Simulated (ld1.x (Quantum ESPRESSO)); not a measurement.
# Tc: generating and testing a PAW potential

Aim: build the potential from the settings below, then test how well it stands in for the atom: other configurations, scattering, ghost states and the plane-wave cutoff that it needs.

Method: ld1.x (Quantum ESPRESSO) 7.5, LDA (PW92), scalar-relativistic.

## (1) The atom and the settings

Typed settings, in words:

- element: technetium (Tc, Z = 43)
- type: PAW
- frozen core: [Ar] 3d10
- valence charge: 15
- reference configuration: 4s2 4p6 4d5 5s2 5p0
- partial waves: 4s (bound): rcut 1.35, rcutus 1.50 bohr; 5s (bound): rcut 1.35, rcutus 1.50 bohr; 4p (bound): rcut 1.55, rcutus 2.05 bohr; 5p (bound, empty): rcut 1.55, rcutus 2.05 bohr; 4d (bound): rcut 1.50, rcutus 1.65 bohr; 4d channel at 1.3 Ry: rcut 1.50, rcutus 1.65 bohr
- local potential: all-electron potential smoothed inside 1.80 bohr (lloc = -1)
- core correction: Bessel-smoothed model core inside 0.95 bohr
- augmentation charge: BESSEL, radius 1.35 bohr

An earlier all-electron run gives the scale for the radii.

All-electron outer shells of the reference configuration (LDA (PW92), scalar-relativistic, ld1.x):

```json
{"shell": "3p", "level (eV)": "-415.59", "outermost node (bohr)": "0.16", "outermost maximum (bohr)": "0.36"}
{"shell": "3d", "level (eV)": "-250.18", "outermost node (bohr)": "–", "outermost maximum (bohr)": "0.31"}
{"shell": "4s", "level (eV)": "-73.39", "outermost node (bohr)": "0.50", "outermost maximum (bohr)": "0.95"}
{"shell": "4p", "level (eV)": "-45.40", "outermost node (bohr)": "0.51", "outermost maximum (bohr)": "1.03"}
{"shell": "4d", "level (eV)": "-6.81", "outermost node (bohr)": "0.50", "outermost maximum (bohr)": "1.27"}
{"shell": "5s", "level (eV)": "-5.26", "outermost node (bohr)": "1.28", "outermost maximum (bohr)": "2.72"}
{"shell": "5p", "level (eV)": "-1.52", "outermost node (bohr)": "1.45", "outermost maximum (bohr)": "3.63"}
```

## (2) Generation

Input file Tc.in:

```
 &input
   title='Tc', zed=43., rel=1, dft='PW', iswitch=3,
   config='[Kr] 4d5 5s2 5p0',
   nld=3, rlderiv=2.25, eminld=-7.0, emaxld=5.0, deld=0.02
 /
 &inputp
   pseudotype=3, lpaw=.true., tm=.true., lloc=-1, rcloc=1.80,
   nlcc=.true., new_core_ps=.true., rcore=0.95,
   which_augfun='BESSEL', rmatch_augfun=1.35,
   file_pseudopw='Tc.UPF', file_wfcaegen='ae.wfc', file_wfcncgen='nc.wfc', file_beta='beta', file_chi='chi', file_wfcusgen='us.wfc'
 /
6
4S  1  0   2.00   0.00  1.35  1.50  0.0
5S  2  0   2.00   0.00  1.35  1.50  0.0
4P  2  1   6.00   0.00  1.55  2.05  0.0
5P  3  1   0.00   0.00  1.55  2.05  0.0
4D  3  2   5.00   0.00  1.50  1.65  0.0
4D  3  2   0.00   1.30  1.50  1.65  0.0
 &test
   configts(1)='4s2 4p6 4d5 5s2 5p0'
 /
```

On the command line:

```sh
$ ld1.x < Tc.in > Tc.out
```

Output in Tc.out (without the banner and most projector matrices):

```text
     Program LD1 v.7.5
     --------------------------- All-electron run ----------------------------

     Tc
     scalar relativistic calculation

     atomic number is 43.00
     dft =PW   lsd =0 sic =0 latt =0  beta=0.20 tr2=1.0E-14
     Exchange-correlation= PW
                           (   1   4   0   0   0   0   0)
     mesh =1231 r(mesh) = 100.86670 a.u. xmin = -7.00 dx = 0.01250
     1 Ry =  13.60569312 eV, c = 137.03599908

     n l     nl                  e(Ry)          e(Ha)          e(eV)
     1 0     1S 1( 2.00)     -1531.7424      -765.8712    -20840.4171
     2 0     2S 1( 2.00)      -218.5903      -109.2951     -2974.0724
     2 1     2P 1( 6.00)      -195.7791       -97.8896     -2663.7106
     3 0     3S 1( 2.00)       -38.0327       -19.0163      -517.4609
     3 1     3P 1( 6.00)       -30.5451       -15.2726      -415.5878
     4 0     4S 1( 2.00)        -5.3942        -2.6971       -73.3912
     4 1     4P 1( 6.00)        -3.3369        -1.6684       -45.4007
     3 2     3D 1(10.00)       -18.3878        -9.1939      -250.1787
     4 2     4D 1( 5.00)        -0.5007        -0.2503        -6.8117
     5 0     5S 1( 2.00)        -0.3865        -0.1933        -5.2591
     5 1     5P 1( 0.00)        -0.1118        -0.0559        -1.5210

     final scf error:  5.8E-15 reached in  36 iterations

     Etot =   -8562.516803 Ry,   -4281.258401 Ha, -116498.975978 eV

     Ekin =    8838.961081 Ry,    4419.480541 Ha,  120260.191999 eV
     Encl =  -20644.355930 Ry,  -10322.177965 Ha, -280880.771499 eV
     Eh   =    3490.522968 Ry,    1745.261484 Ha,   47490.984336 eV
     Exc  =    -247.644922 Ry,    -123.822461 Ha,   -3369.380814 eV

     normalization and overlap integrals

     s(1S/1S) =  1.000000  <r> =   0.0343  <r2> =    0.0016  r(max) =   0.0224
     s(2S/2S) =  1.000000  <r> =   0.1498  <r2> =    0.0264  r(max) =   0.1257
     s(2P/2P) =  1.000000  <r> =   0.1304  <r2> =    0.0208  r(max) =   0.1004
     s(3S/3S) =  1.000000  <r> =   0.4162  <r2> =    0.1984  r(max) =   0.3730
     s(3P/3P) =  1.000000  <r> =   0.4169  <r2> =    0.2023  r(max) =   0.3638
     s(4S/4S) =  1.000000  <r> =   1.0564  <r2> =    1.2658  r(max) =   0.9525
     s(4P/4P) =  1.000000  <r> =   1.1717  <r2> =    1.5755  r(max) =   1.0266
     s(3D/3D) =  1.000000  <r> =   0.3993  <r2> =    0.1914  r(max) =   0.3092
     s(4D/4D) =  1.000000  <r> =   1.7268  <r2> =    3.6767  r(max) =   1.2697
     s(5S/5S) =  1.000000  <r> =   3.2710  <r2> =   12.2818  r(max) =   2.7218
     s(5P/5P) =  1.000000  <r> =   4.6297  <r2> =   25.1938  r(max) =   3.6284

     ------------------------ End of All-electron run ------------------------

     --------------------- Generating PAW atomic setup --------------------

      Generating local potential from pseudized AE potential:
      Matching radius rcloc =   1.8000

      Local pseudo, rcloc= 1.802 Estimated cut-off energy=     7.71 Ry

      Computing core charge for nlcc:

       r > 0.95 : true rho core
      Core charge pseudized with two Bessel functions
      Integrated core pseudo-charge :   5.52
      Wfc-us  4S rcutus= 1.513  Estimated cut-off energy=    23.24 Ry
      Wfc-us  5S rcutus= 1.513  Estimated cut-off energy=    44.82 Ry
      Wfc-us  4P rcutus= 2.042  Estimated cut-off energy=    20.77 Ry
      Wfc-us  5P rcutus= 2.042  Estimated cut-off energy=    38.94 Ry
      Wfc-us  4D rcutus= 1.630  Estimated cut-off energy=    42.78 Ry
      Wfc-us  4D rcutus= 1.630  Estimated cut-off energy=    50.61 Ry

     Required augmentation: BESSEL   radius:    1.350000
     Suggested rho cutoff for augmentation:  54.35 Ry

     Estimated PAW energy = -386.695974 Ryd

     The PAW screened D coefficients
     6.63602     2.22664     0.00000     0.00000     0.00000     0.00000
     2.22664     0.71582     0.00000     0.00000     0.00000     0.00000
     0.00000     0.00000    -1.33242     0.57142     0.00000     0.00000
     0.00000     0.00000     0.57142     0.10054     0.00000     0.00000
     0.00000     0.00000     0.00000     0.00000    -0.56623    -0.43525
     0.00000     0.00000     0.00000     0.00000    -0.43525    -0.32025

     The PAW descreened D coefficients (US)
    -0.20694    -0.16461     0.00000     0.00000     0.00000     0.00000
    -0.16461    -0.14240     0.00000     0.00000     0.00000     0.00000
     0.00000     0.00000     2.71839    -1.17967     0.00000     0.00000
     0.00000     0.00000    -1.17967    -1.65075     0.00000     0.00000
     0.00000     0.00000     0.00000     0.00000    -0.06187     0.05495
     0.00000     0.00000     0.00000     0.00000     0.05495     0.13944

     ------------------- End of pseudopotential generation -------------------

     [... the all-electron block is printed once more ...]


     Computing logarithmic derivative in   2.24245
     Computing logarithmic derivative in   2.24245
     Computing the partial wave expansion
     R is outside the sphere for l=    0 j= 0.00
     R is outside the sphere for l=    0 j= 0.00
     R is outside the sphere for l=    1 j= 0.00
     R is outside the sphere for l=    1 j= 0.00
     R is outside the sphere for l=    2 j= 0.00
     R is outside the sphere for l=    2 j= 0.00

     ---------------------- Testing the pseudopotential ----------------------

     Tc
     scalar relativistic calculation

     atomic number is 43.00   valence charge is 15.00
     dft = SLA  PW   NOGX NOGC   lsd =0 sic =0 latt =0  beta=0.20 tr2=1.0E-14
     mesh =1231 r(mesh) = 100.86670 xmin = -7.00 dx = 0.01250

     n l     nl             e AE (Ry)        e PS (Ry)    De AE-PS (Ry)
     1 0     4S   1( 2.00)       -5.39415       -5.39397       -0.00018
     2 1     4P   1( 6.00)       -3.33689       -3.33675       -0.00014
     3 2     4D   1( 5.00)       -0.50065       -0.50061       -0.00004
     2 0     5S   1( 2.00)       -0.38654       -0.38652       -0.00002
     3 1     5P   1( 0.00)       -0.11179       -0.11181        0.00001

     eps = 2.9E-15  iter = 10

     Etot =   -8562.516803 Ry,   -4281.258401 Ha, -116498.975978 eV
     Etotps =  -386.695971 Ry,    -193.347985 Ha,   -5261.266713 eV

     Ekin =     226.861288 Ry,     113.430644 Ha,    3086.605069 eV
     Encl =    -498.761270 Ry,    -249.380635 Ha,   -6785.992782 eV
     Ehrt =     132.849226 Ry,      66.424613 Ha,    1807.505802 eV
     Ecxc =    -247.645215 Ry,    -123.822608 Ha,   -3369.384802 eV
     (Ecc =     -12.567451 Ry,      -6.283725 Ha,    -170.988881 eV)

     ---------------------- End of pseudopotential test ----------------------
```

Run time: 4.6 s. Hardware: 1 thread of Neoverse-V1, shared host. This counts the later configuration tests of the new file too.

All-electron and pseudo partial waves u(r) = r·R(r), from the program's wave files:

| r (bohr) | 5s AE | 5s PS |
| --- | --- | --- |
| 0.103 | -0.1194 | -0.1289 |
| 0.205 | 0.0713 | -0.2455 |
| 0.308 | 0.1827 | -0.3423 |
| 0.410 | 0.1051 | -0.4104 |
| 0.513 | -0.0465 | -0.4472 |
| 0.615 | -0.1814 | -0.4516 |
| 0.718 | -0.2648 | -0.4261 |
| 0.820 | -0.2904 | -0.3761 |
| 0.923 | -0.2676 | -0.3065 |
| 1.025 | -0.2107 | -0.2247 |
| 1.128 | -0.1317 | -0.1345 |
| 1.230 | -0.0427 | -0.0422 |
| 1.332 | 0.0493 | 0.0498 |
| 1.435 | 0.1397 | 0.1397 |
| 1.538 | 0.2241 | 0.2241 |
| 1.640 | 0.2999 | 0.2999 |
| 1.743 | 0.3676 | 0.3676 |
| 1.845 | 0.4255 | 0.4255 |
| 1.948 | 0.4750 | 0.4750 |
| 2.050 | 0.5155 | 0.5155 |
| 2.153 | 0.5485 | 0.5485 |
| 2.255 | 0.5741 | 0.5741 |
| 2.358 | 0.5934 | 0.5934 |
| 2.460 | 0.6069 | 0.6069 |
| 2.562 | 0.6152 | 0.6152 |
| 2.665 | 0.6191 | 0.6191 |

[end of part 1 of 2]
